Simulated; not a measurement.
# Sc2As: one candidate structure

Where does Sc2As go from the start given, Fe2P type (P-62m, No. 189)?

Computed with an electronic-structure code (DFT PBE, scalar-relativistic, plane waves, PAW, unless a step's input says otherwise).

**1. The starting structure**

Symmetry: P-62m, No. 189, hexagonal system. Conventional cell: a = 6.725 Å, b = 6.725 Å, c = 3.933 Å, α = 90.00°, β = 90.00°, γ = 120.00°. Sc (site symmetry m2m) has 4 As at 2.54 to 2.61 Å as nearest neighbours. Sc (site symmetry m2m) has 5 As at 2.76 to 2.83 Å and 6 Sc at 2.98 to 3.12 Å as nearest neighbours. Around As (site symmetry -6) lie 9 Sc at 2.54 to 2.83 Å. As (site symmetry -62m) is surrounded by 9 Sc at 2.61 to 2.76 Å.

Structure file:

```xyz
9
Lattice="6.7252 0.0000 0.0000 -3.3626 5.8242 0.0000 0.0000 0.0000 3.9330" Properties=species:S:1:pos:R:3 pbc="T T T"
Sc    1.7217    0.0000    0.0000
Sc    2.5018    4.3332    0.0000
Sc   -0.8608    1.4910    0.0000
Sc    3.9612    0.0000    1.9665
Sc    1.3820    2.3937    1.9665
Sc   -1.9806    3.4305    1.9665
As    0.0000    3.8828    0.0000
As    3.3626    1.9414    0.0000
As    0.0000    0.0000    1.9665
```

**2. Quick check of gap, pressure and forces**

Contents of input.yaml:

```yaml
crystal:
  lattice:
    - [6.7251896165, 0.0, 0.0]
    - [-3.3625948083, 5.8241850532, 0.0]
    - [0.0, 0.0, 3.9330404837]
  atoms:
    - { symbol: Sc, position: [0.256005, 0.0, 0.0] }
    - { symbol: Sc, position: [0.743995, 0.743995, 0.0] }
    - { symbol: Sc, position: [0.0, 0.256005, 0.0] }
    - { symbol: Sc, position: [0.589005, 0.0, 0.5] }
    - { symbol: Sc, position: [0.410995, 0.410995, 0.5] }
    - { symbol: Sc, position: [0.0, 0.589005, 0.5] }
    - { symbol: As, position: [0.3333333333, 0.6666666667, 0.0] }
    - { symbol: As, position: [0.6666666667, 0.3333333333, 0.0] }
    - { symbol: As, position: [0.0, 0.0, 0.5] }
basis:
  ecutwfc: 420
kpoints:
  mp_grid: { grid: [3, 3, 4] }
hamiltonian:
  xc: pbe
scf:
  occupations: { method: gaussian, width: 0.1 }
  lower_state_search: "off"
output:
  forces: true
  stress: true
  eigenvalues: true
```

Launch:

```sh
$ dft run input.yaml --threads 1 --pin off --max-ram 2560MiB --backend cpu --events-out ev --progress --plain --runs-dir out
```

Standard output, cut to the lines that bear on the results:

```text
Warning: RAYON_NUM_THREADS=1 ignored (pool sized by the plan → 1); use --threads N
[...]
Pseudopotentials: kind: paw
Pseudopotential: Sc, paw, valence charge 11, recommended cutoff 420 eV (normal), Sc.paw
Pseudopotential: As, paw, valence charge 15, recommended cutoff 420 eV (normal), As.paw
Functional definition: PBE
[...]
Crystal: 9 atoms, lattice volume = 154.052 Å³
Basis set: ecut = 420 eV, 3013 PW (Γ), exchange–correlation on 90×90×54 points (8 copies of the dense FFT grid, shifted against one another)
Bands: 67, of which v1, the nominal top of the filled ones, is band 56 counted from 1 (55 counted from 0)
Symmetry: 12 space group operations
Space group: P-62m (ITA 189), of the structure as read, at distance tolerance 5.4e-5 Å
[...]
Entropy (-TS):   -0.069397 eV (-7.711 meV/atom)
Fermi energy:    14.239940 eV
[...]
--- Forces (eV/Å), atoms counted from 1 ---
  atom   1  Sc    -0.31278332    -0.00000000     0.00000000
  atom   2  Sc     0.15639166     0.27087830     0.00000000
  atom   3  Sc     0.15639166    -0.27087830     0.00000000
  atom   4  Sc     0.13649258     0.00000000     0.00000000
  atom   5  Sc    -0.06824629    -0.11820604     0.00000000
  atom   6  Sc    -0.06824629     0.11820604     0.00000000
  atom   7  As     0.00000000     0.00000000     0.00000000
  atom   8  As     0.00000000    -0.00000000     0.00000000
[...]
--- Stress (GPa, compression-positive) ---
       25.692061       0.000000       0.000000
        0.000000      25.692061       0.000000
        0.000000       0.000000      10.080225
  P = ⅓ Tr σ = 20.4881 GPa (204.881 kbar)
--- Band table (eV; the first three rows and the last of 9) ---
[...]
```

Run time: 11 s. Hardware: 1 thread of AMD EPYC 7R43 (Zen 3), shared host; peak memory 0.45 GiB.

From the probe: pressure 20.5 GPa, largest force 0.31 eV/Å, gap on this mesh none (metal). Stress or forces are large, so a loose relaxation on a coarse mesh comes first.

[end of part 1 of 3]
